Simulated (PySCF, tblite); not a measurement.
# C4H10AsBO2: infrared bands, NMR shifts, spin-spin couplings, electronic excitations and core binding energies in gas and solvents, part 2 of 3

tblite 0.8.0 and PySCF 2.14.0. Atoms count from 0. Earlier steps stand in the parts before.

### 6 Indirect couplings: B3LYP/pcSseg-1+pcJ-1

What the job is given:

```
{"job": {"kind": "j", "xc": "B3LYP", "basis": "pcJ-1"}, "charge": 0, "multiplicity": 1}
O      1.854566     1.000915    -1.511327
B      1.969944     0.285591    -0.358921
O      3.216461     0.182735     0.197060
C      0.668893    -0.333754     0.269523
C     -0.396973    -0.786430    -0.738520
C     -1.790884    -0.633784    -0.139484
C     -1.897121     0.778839     0.415758
As    -0.196974     1.131791     1.370354
H      2.702049     1.373593    -1.778446
H      3.225712    -0.336530     1.005112
H      0.903511    -1.141143     0.981644
H     -0.322174    -0.157349    -1.641109
H     -0.207212    -1.823026    -1.063858
H     -1.931036    -1.363381     0.677576
H     -2.574506    -0.837537    -0.889562
H     -1.971089     1.520491    -0.395673
H     -2.751761     0.932535     1.090742
H     -0.538727     0.217534     2.550171
```

With the program's defaults for keys left out, this is: B3LYP/pcJ-1 As:pcSseg-1 indirect spin-spin coupling, non-relativistic, gas phase.

Log:

```text
coarse grid: 68312 points
cycle   1  E = -2569.3670611115  dE =  9.652e-02  |g| = 1.242e+00  |ddm| = 3.568e+00
cycle   2  E = -2569.1121155116  dE =  2.549e-01  |g| = 1.644e+00  |ddm| = 1.831e+00
cycle   3  E = -2569.5687023177  dE = -4.566e-01  |g| = 1.877e-01  |ddm| = 1.281e+00
cycle   4  E = -2569.5747468313  dE = -6.045e-03  |g| = 5.458e-02  |ddm| = 1.535e-01
cycle   5  E = -2569.5750788097  dE = -3.320e-04  |g| = 2.188e-02  |ddm| = 4.760e-02
cycle   6  E = -2569.5751756165  dE = -9.681e-05  |g| = 3.432e-03  |ddm| = 1.866e-02
cycle   7  E = -2569.5751770906  dE = -1.474e-06  |g| = 9.807e-04  |ddm| = 2.815e-03
final grid: 145256 points
cycle   8  E = -2569.5750533541  dE =  2.537e-08  |g| = 1.423e-03  |ddm| = 3.883e-03
cycle   9  E = -2569.5750527598  dE =  5.943e-07  |g| = 2.284e-03  |ddm| = 3.193e-03
cycle  10  E = -2569.5750537453  dE = -9.855e-07  |g| = 1.922e-04  |ddm| = 1.829e-03
cycle  11  E = -2569.5750537523  dE = -7.044e-09  |g| = 2.583e-05  |ddm| = 1.889e-04
cycle  12  E = -2569.5750537524  dE = -1.164e-10  |g| = 6.873e-06  |ddm| = 2.745e-05
converged SCF energy = -2569.5750537524

Indirect spin-spin couplings (Hz)
  i      j    bonds     total        FC       PSO       DSO        SD
  0 O    1 B    1     -8.088   -12.945     5.250    -0.170    -0.224
  0 O    3 C    2    -12.396   -12.629     0.274    -0.041         -
  0 O    4 C    3     -2.002    -2.080     0.114    -0.036         -
  0 O    5 C    4      0.188     0.177     0.001     0.009         -
  0 O    8 H    1    -80.441   -67.875   -12.185    -0.382         -
  0 O    9 H    3     -1.653    -1.960    -0.103     0.411         -
  0 O   10 H    3     -4.284    -4.335    -0.120     0.171         -
  0 O   13 H    5     -0.677    -0.706    -0.097     0.126         -
  0 O   17 H    4      0.297     0.131    -0.122     0.288         -
  1 B    2 O    1     -8.851   -13.863     5.333    -0.164    -0.157
  1 B    3 C    1     75.739    76.355    -1.553     0.490     0.448
  1 B    4 C    2     -1.049    -1.009    -0.116     0.121    -0.045
  1 B    5 C    3      4.221     4.161     0.064    -0.027     0.023
  1 B    6 C    3      0.915     0.973    -0.001    -0.044    -0.013
  1 B    8 H    2     -5.194    -3.981    -0.481    -0.641    -0.090
  1 B    9 H    2     -1.684    -0.473    -0.527    -0.621    -0.062
  1 B   10 H    2     -4.727    -4.794    -0.364     0.370     0.061
  1 B   11 H    3      5.184     5.180    -0.502     0.509    -0.003
  1 B   12 H    3      0.523     0.441    -0.046     0.144    -0.015
  1 B   13 H    4     -0.196    -0.242     0.227    -0.213     0.031
  1 B   14 H    4      0.659     0.654     0.260    -0.257     0.002
  1 B   15 H    4     -0.176    -0.079    -0.044    -0.042    -0.010
  1 B   16 H    4     -0.428    -0.238     0.278    -0.464    -0.004
  1 B   17 H    3      2.686     3.055     0.106    -0.468    -0.007
  2 O    3 C    2      1.150     0.492     0.681    -0.022         -
  2 O    4 C    3      0.015     0.042    -0.048     0.021         -
  2 O    8 H    3     -1.399    -1.892     0.606    -0.113         -
  2 O    9 H    1    -85.067   -72.333   -12.371    -0.364         -
  2 O   10 H    3     -0.243    -0.293     0.110    -0.059         -
  2 O   14 H    5     -0.284    -0.288    -0.136     0.140         -
  3 C    4 C    1     32.243    32.622    -0.713     0.334         -
  3 C    5 C    2      0.950     1.224    -0.366     0.092         -
  3 C    6 C    2      1.413     1.306     0.060     0.047         -
  3 C    8 H    3      6.785     6.780     0.470    -0.465         -
  3 C    9 H    3      1.543     1.447    -0.268     0.364         -
  3 C   10 H    1    133.036   130.461     1.101     1.474         -
  3 C   11 H    2     -2.157    -2.332    -0.104     0.279         -
  3 C   12 H    2     -0.536    -0.748     0.043     0.169         -
  3 C   13 H    3      2.211     2.108    -0.128     0.230         -
  3 C   14 H    3     12.018    11.991     0.307    -0.280         -
  3 C   15 H    3     -0.415    -0.443     0.106    -0.077         -
  3 C   16 H    3      3.310     3.442     0.282    -0.413         -
  3 C   17 H    2     -0.739    -0.712    -0.060     0.033         -
  4 C    5 C    1     36.316    36.686    -0.640     0.270         -
  4 C    6 C    2      2.767     2.980    -0.304     0.091         -
  4 C    8 H    4      0.503     0.485     0.407    -0.389         -
  4 C   10 H    2     -2.690    -2.822    -0.018     0.150         -
  4 C   11 H    1    136.014   134.276     0.602     1.137         -
  4 C   12 H    1    134.469   132.618     0.828     1.022         -
  4 C   13 H    2     -4.270    -4.324    -0.005     0.059         -
  4 C   14 H    2     -0.131    -0.189     0.074    -0.016         -
  4 C   15 H    3      0.968     0.923    -0.105     0.150         -
  4 C   16 H    3     11.914    11.904     0.364    -0.354         -
  4 C   17 H    3     -0.097     0.029     0.065    -0.191         -
  5 C    6 C    1     34.191    34.745    -0.850     0.296         -
  5 C   10 H    3     -0.120    -0.144    -0.046     0.071         -
  5 C   11 H    2     -3.553    -3.594    -0.042     0.082         -
  5 C   12 H    2     -0.859    -0.911     0.069    -0.018         -
  5 C   13 H    1    132.573   130.685     0.833     1.055         -
  5 C   14 H    1    134.306   132.484     0.861     0.960         -
  5 C   15 H    2     -2.265    -2.380     0.056     0.059         -
  5 C   16 H    2     -1.438    -1.562     0.132    -0.009         -
  5 C   17 H    3      0.763     0.771    -0.131     0.124         -
  6 C    9 H    5     -0.170    -0.013     0.151    -0.308         -
  6 C   10 H    3      0.101     0.149     0.195    -0.243         -
  6 C   11 H    3      2.484     2.369    -0.128     0.242         -
  6 C   12 H    3     13.663    13.608     0.374    -0.320         -
  6 C   13 H    2     -3.470    -3.605    -0.003     0.139         -
  6 C   14 H    2     -1.666    -1.840     0.135     0.039         -
  6 C   15 H    1    140.619   138.450     0.922     1.247         -
  6 C   16 H    1    144.256   142.140     0.922     1.195         -
  6 C   17 H    2     -1.188    -1.092    -0.065    -0.031         -
  8 H    9 H    4     -0.456    -0.262     2.763    -2.958         -
  8 H   10 H    4      1.836     1.863     1.933    -1.960         -
  8 H   16 H    6     -0.308     0.008     1.157    -1.473         -
  8 H   17 H    5     -1.155    -0.213     1.205    -2.147         -
  9 H   14 H    6     -0.172    -0.043     0.828    -0.957         -
  9 H   15 H    6     -0.417     0.003     0.748    -1.168         -
  9 H   16 H    6     -0.525    -0.025     0.677    -1.177         -
 10 H   11 H    3     13.905    13.640     2.212    -1.947         -
 10 H   12 H    3      8.919     8.549    -0.417     0.787         -
 10 H   13 H    4      0.157    -0.218    -0.945     1.320         -
 10 H   14 H    4     -0.572    -0.630     1.366    -1.307         -
 10 H   15 H    4     -0.838    -0.367     1.437    -1.907         -
 10 H   16 H    4     -0.589    -0.101     0.961    -1.449         -
 10 H   17 H    3     13.900    12.876    -1.238     2.262         -
 11 H   12 H    2    -14.813   -15.264     1.786    -1.336         -
 11 H   13 H    3     15.981    15.810     2.444    -2.273         -
 11 H   14 H    3      5.370     5.189    -0.082     0.263         -
 11 H   15 H    4      0.190    -0.272    -1.326     1.789         -
 11 H   16 H    4     -0.198    -0.229     1.433    -1.401         -
 11 H   17 H    4     -1.304    -0.312     1.226    -2.218         -
 12 H   13 H    3      5.766     5.577     0.038     0.151         -
 12 H   14 H    3      1.492     1.405     0.383    -0.296         -
 12 H   15 H    4     -0.267    -0.348     1.427    -1.346         -
 12 H   16 H    4      1.518     1.505     1.663    -1.650         -
 12 H   17 H    4     -0.481    -0.342     0.742    -0.881         -
 13 H   14 H    2    -13.392   -13.841     2.097    -1.648         -
 13 H   15 H    3     14.947    14.728     2.499    -2.280         -
 13 H   16 H    3      6.444     6.038    -0.016     0.422         -
 13 H   17 H    4      0.634    -0.289    -1.228     2.151         -
 14 H   15 H    3      6.382     6.060     0.056     0.266         -
 14 H   16 H    3      1.581     1.335     0.743    -0.497         -
 14 H   17 H    4     -0.477    -0.363     1.115    -1.228         -
 15 H   16 H    2    -13.157   -14.234     2.332    -1.255         -
 15 H   17 H    3     12.966    14.648     1.565    -3.247         -
 16 H   17 H    3      5.873     5.390    -0.426     0.909         -
```

Wall time 2.7 min (1 thread of Arm Neoverse V1, shared host); peak memory 1.7 GiB.

Beyond four bonds or across contacts, the largest of 1 Hz or more: H8–H17 -1.2 Hz.

A choice of the couplings up to four bonds, sorted by the number of bonds, with means over like pairs; isotopes 11B, 13C, 1H, 17O:

```csv
pair,bonds,J (Hz),Fermi contact (Hz),dihedral (°)
C6–H16,1,144.3,142.1,–
C6–H15,1,140.6,138.4,–
C4–H11,1,136.0,134.3,–
C4–H12,1,134.5,132.6,–
C5–H14,1,134.3,132.5,–
C3–H10,1,133.0,130.5,–
C5–H13,1,132.6,130.7,–
O0–H8,1,-82.8,-70.1,–
B1–C3,1,75.7,76.4,–
H11–H12,2,-14.8,-15.3,–
H13–H14,2,-13.4,-13.8,–
H15–H16,2,-13.2,-14.2,–
O0–C3,2,-5.6,-6.1,–
B1–H10,2,-4.7,-4.8,–
C4–H13,2,-4.3,-4.3,–
C5–H11,2,-3.6,-3.6,–
C6–H13,2,-3.5,-3.6,–
B1–H8,2,-3.4,-2.2,–
H11–H13,3,16.0,15.8,172
H13–H15,3,14.9,14.7,-168
H10–H11,3,13.9,13.6,-158
H10–H17,3,13.9,12.9,-18
C6–H12,3,13.7,13.6,174
H15–H17,3,13.0,14.6,168
C3–H14,3,12.0,12.0,173
C4–H16,3,11.9,11.9,-165
H10–H12,3,8.9,8.5,-41
H12–H16,4,1.5,1.5,–
H11–H17,4,-1.3,-0.3,–
```

Means hide unlike values in this fixed geometry: O0–C3 from -12.4 to 1.1 Hz. They hold only if the pairs exchange fast.

The spin-dipole term was solved for some atoms only; pairs without it lack that part.

The response was solved for the nuclei of B, C, H alone, so couplings that need other nuclei can be missing.

Quadrupole couplings from the field gradients of the same density:

```csv
atom,isotope,eQq/h (MHz),η
As7,75As,-208.1,0.17
O2,17O,-8.400,0.25
O0,17O,-8.310,0.20
B1,11B,3.130,0.46
```

Joined with the shifts from before (PBE0/pcSseg-1, unscaled), the couplings predict the line list below for 400 MHz. Couplings to quadrupolar nuclei are left out.

¹H NMR δ 3.50 (br s, 2H), 3.40 (m, 1H), 2.24 (m, 1H), 2.05 (m, 1H), 1.85 (m, 1H), 1.60 (m, 1H), 1.30 (m, 1H), 1.26 (m, 1H), 1.04 (td, J = 13.9, 8.9 Hz, 1H).

### 7 Ultraviolet spectrum: CAM-B3LYP/def2-SVPD

Settings changed since step 6:

```diff
@@ -1,2 +1,2 @@
-{"job": {"kind": "j", "xc": "B3LYP", "basis": "pcJ-1"}, "charge": 0, "multiplicity": 1}
+{"job": {"kind": "uv", "xc": "CAM-B3LYP", "basis": "def2-SVPD", "ip": true, "dynamic": true}, "charge": 0, "multiplicity": 1}
 O      1.854566     1.000915    -1.511327
```

Method: TDDFT CAM-B3LYP/def2-SVPD, vertical, gas phase, core orbitals frozen in the response.

Log:

```text
coarse grid: 68312 points
cycle   1  E = -2569.0628715401  dE =  3.750e-01  |g| = 8.603e-01  |ddm| = 6.446e+00
cycle   2  E = -2569.0152466400  dE =  4.762e-02  |g| = 1.037e+00  |ddm| = 1.974e+00
cycle   3  E = -2569.2067642411  dE = -1.915e-01  |g| = 5.750e-02  |ddm| = 9.665e-01
cycle   4  E = -2569.2073418843  dE = -5.776e-04  |g| = 2.995e-02  |ddm| = 1.217e-01
cycle   5  E = -2569.2075149524  dE = -1.731e-04  |g| = 8.459e-03  |ddm| = 5.472e-02
cycle   6  E = -2569.2075346455  dE = -1.969e-05  |g| = 1.432e-03  |ddm| = 1.882e-02
cycle   7  E = -2569.2075352445  dE = -5.990e-07  |g| = 4.692e-04  |ddm| = 3.721e-03
final grid: 145256 points
cycle   8  E = -2569.2074586761  dE = -1.125e-07  |g| = 4.456e-04  |ddm| = 9.568e-03
cycle   9  E = -2569.2074586658  dE =  1.028e-08  |g| = 5.243e-04  |ddm| = 1.400e-03
cycle  10  E = -2569.2074587121  dE = -4.632e-08  |g| = 5.637e-05  |ddm| = 5.031e-04
cycle  11  E = -2569.2074587127  dE = -5.857e-10  |g| = 1.297e-05  |ddm| = 9.665e-05
converged SCF energy = -2569.2074587127

Static polarisability (au): isotropic 97.254, principal 85.884 98.458 107.421

Singlet excitations
state   eV       nm        f      main configurations
  1   5.9509    208.3   0.08178   H->L 0.46, H->L+1 0.34, H->L+3 0.10
  2   6.0929    203.5   0.03804   H->L+1 0.52, H->L 0.26, H->L+2 0.12
  3   6.6318    187.0   0.07082   H->L+3 0.62, H->L+2 0.16, H->L+5 0.11
  4   7.1471    173.5   0.00252   H-1->L 0.24, H->L+2 0.24, H->L+4 0.18
  5   7.2803    170.3   0.03607   H-1->L 0.52, H->L+2 0.18
  6   7.4376    166.7   0.01744   H-1->L+1 0.66
  7   7.6187    162.7   0.03337   H->L+5 0.20, H->L+4 0.19, H->L+6 0.16
  8   7.6731    161.6   0.01777   H->L+4 0.18, H->L+5 0.16, H-2->L+1 0.16
  9   7.8840    157.3   0.08875   H-2->L 0.25, H->L+4 0.18, H->L+6 0.12
 10   7.9145    156.7   0.10881   H-1->L+3 0.19, H->L+5 0.17, H-1->L+2 0.15

Triplet excitations (Tamm-Dancoff, eV): 5.0098 5.2910 6.1880 6.6387
Vertical ionisation energy (delta-SCF) = 8.9112 eV
```

Wall time 3.4 min (1 thread of Arm Neoverse V1, shared host); peak memory 1.5 GiB.

The orbitals next to the gap, with their largest atomic shares:

```csv
orbital,eV,atoms
HOMO−3,-10.56,"C4 16 %, C5 16 %, H13 10 %"
HOMO−2,-9.99,"As7 22 %, C6 19 %, H17 12 %"
HOMO−1,-9.54,"C3 29 %, As7 22 %, C6 11 %"
HOMO,-8.13,"As7 60 %, C3 10 %, C6 9 %"
LUMO,0.53,"B1 39 %, O2 13 %, H9 9 %"
LUMO+1,1.07,"As7 29 %, C6 12 %, H17 10 %"
LUMO+2,1.48,"O0 19 %, O2 17 %, H17 10 %"
```

With each of the 10 states as a Gaussian band of 0.4 eV half-width at 1/e, the curve within the window shown has maxima at 205 nm (ε 5,000), 158 nm (ε 9,900) L/(mol cm). Beyond the last state computed it falls off for lack of states. The curve at chosen wavelengths:

```
 nm  ε (L/mol/cm)
151          4611
154          7699
157          9652
161          9227
164          7490
167          5640
170          4171
173          3192
177          2659
180          2749
183          3054
186          3360
189          3569
193          3798
196          4070
199          4442
202          4801
205          4983
209          4758
212          4236
215          3515
218          2724
221          1981
225          1182
228           753
231           457
```

Leading natural transition orbitals of singlet state 10: the hole lies on C3 33 %; As7 24 %; B1 9 %; the particle on B1 21 %; H9 21 %; As7 9 %.

Leading natural transition orbitals of singlet state 1: the hole lies on As7 60 %; H17 13 %; C3, C6 about 7 % each; the particle on As7 29 %; H9, H17 about 14 % each; C3 8 %.

Ground-state properties from the same run:

```csv
property,computed
dipole moment (D),1.44
polarisability (Å³),14.41
HOMO–LUMO gap (eV),8.65
−ε(HOMO) (eV),8.13
C6 with itself (au),3761
```

### 8 Shielding tensors: CAM-B3LYP/pcSseg-1

Settings changed since step 7:

```diff
@@ -1,2 +1,2 @@
-{"job": {"kind": "uv", "xc": "CAM-B3LYP", "basis": "def2-SVPD", "ip": true, "dynamic": true}, "charge": 0, "multiplicity": 1}
+{"job": {"kind": "nmr", "xc": "CAM-B3LYP", "basis": "pcSseg-1", "pop": false}, "charge": 0, "multiplicity": 1}
 O      1.854566     1.000915    -1.511327
```

Method: GIAO CAM-B3LYP/pcSseg-1 NMR shielding, non-relativistic, gas phase.

Log:

```text
coarse grid: 68312 points
cycle   1  E = -2569.2789460601  dE =  3.425e-01  |g| = 1.125e+00  |ddm| = 3.822e+00
cycle   2  E = -2569.2414223031  dE =  3.752e-02  |g| = 1.163e+00  |ddm| = 1.257e+00
cycle   3  E = -2569.4394490011  dE = -1.980e-01  |g| = 1.186e-01  |ddm| = 7.445e-01
cycle   4  E = -2569.4416685786  dE = -2.220e-03  |g| = 3.803e-02  |ddm| = 8.182e-02
cycle   5  E = -2569.4418552530  dE = -1.867e-04  |g| = 9.160e-03  |ddm| = 3.090e-02
cycle   6  E = -2569.4418737569  dE = -1.850e-05  |g| = 2.482e-03  |ddm| = 1.138e-02
cycle   7  E = -2569.4418753777  dE = -1.621e-06  |g| = 5.538e-04  |ddm| = 3.027e-03
final grid: 145256 points
cycle   8  E = -2569.4417944389  dE = -7.654e-08  |g| = 5.465e-04  |ddm| = 1.893e-03
cycle   9  E = -2569.4417944300  dE =  8.936e-09  |g| = 5.991e-04  |ddm| = 7.983e-04
cycle  10  E = -2569.4417944904  dE = -6.038e-08  |g| = 5.363e-05  |ddm| = 3.900e-04
cycle  11  E = -2569.4417944908  dE = -4.616e-10  |g| = 1.359e-05  |ddm| = 4.529e-05
converged SCF energy = -2569.4417944908

GIAO shielding tensors (ppm)
atom      isotropic    diamagn.    paramagn.     s11        s22        s33       span
  0 O      223.176     386.514    -163.338    129.584    259.359    280.585    151.001
  1 B       65.730     192.850    -127.120     38.691     66.829     91.670     52.979
  2 O      209.203     386.197    -176.994    103.833    251.291    272.485    168.652
  3 C      162.704     254.498     -91.794    133.781    163.396    190.935     57.154
  4 C      147.681     245.457     -97.776    117.324    159.431    166.288     48.964
  5 C      144.373     246.755    -102.382    117.467    151.346    164.306     46.839
  6 C      155.410     248.687     -93.277    129.379    159.878    176.972     47.594
  7 As    1393.582    2874.515   -1480.933   1100.701   1515.751   1564.295    463.594
  8 H       27.738      28.090      -0.352     21.599     23.032     38.583     16.983
  9 H       27.843      32.148      -4.305     21.488     26.062     35.979     14.490
 10 H       30.415      34.326      -3.911     26.259     27.245     37.741     11.482
 11 H       29.765      31.348      -1.583     23.707     29.555     36.033     12.326
 12 H       29.360      30.429      -1.069     23.546     27.655     36.878     13.332
 13 H       30.058      31.000      -0.942     25.688     27.257     37.230     11.541
 14 H       29.174      28.913       0.261     23.553     26.494     37.475     13.922
 15 H       30.127      30.289      -0.162     24.801     27.375     38.206     13.405
 16 H       29.579      29.250       0.329     24.081     26.671     37.985     13.904
 17 H       28.022      31.023      -3.001     21.527     23.700     38.839     17.312
```

Run time: 53 s. Hardware: 1 thread of Arm Neoverse V1, shared host; peak memory 1.3 GiB.

Key values: δ C5 38.1, C4 34.8, C6 27.0, C3 19.7, H8 3.54, H17 3.31 ppm (means over like atoms).

(Part 2 of 3 ends here.)
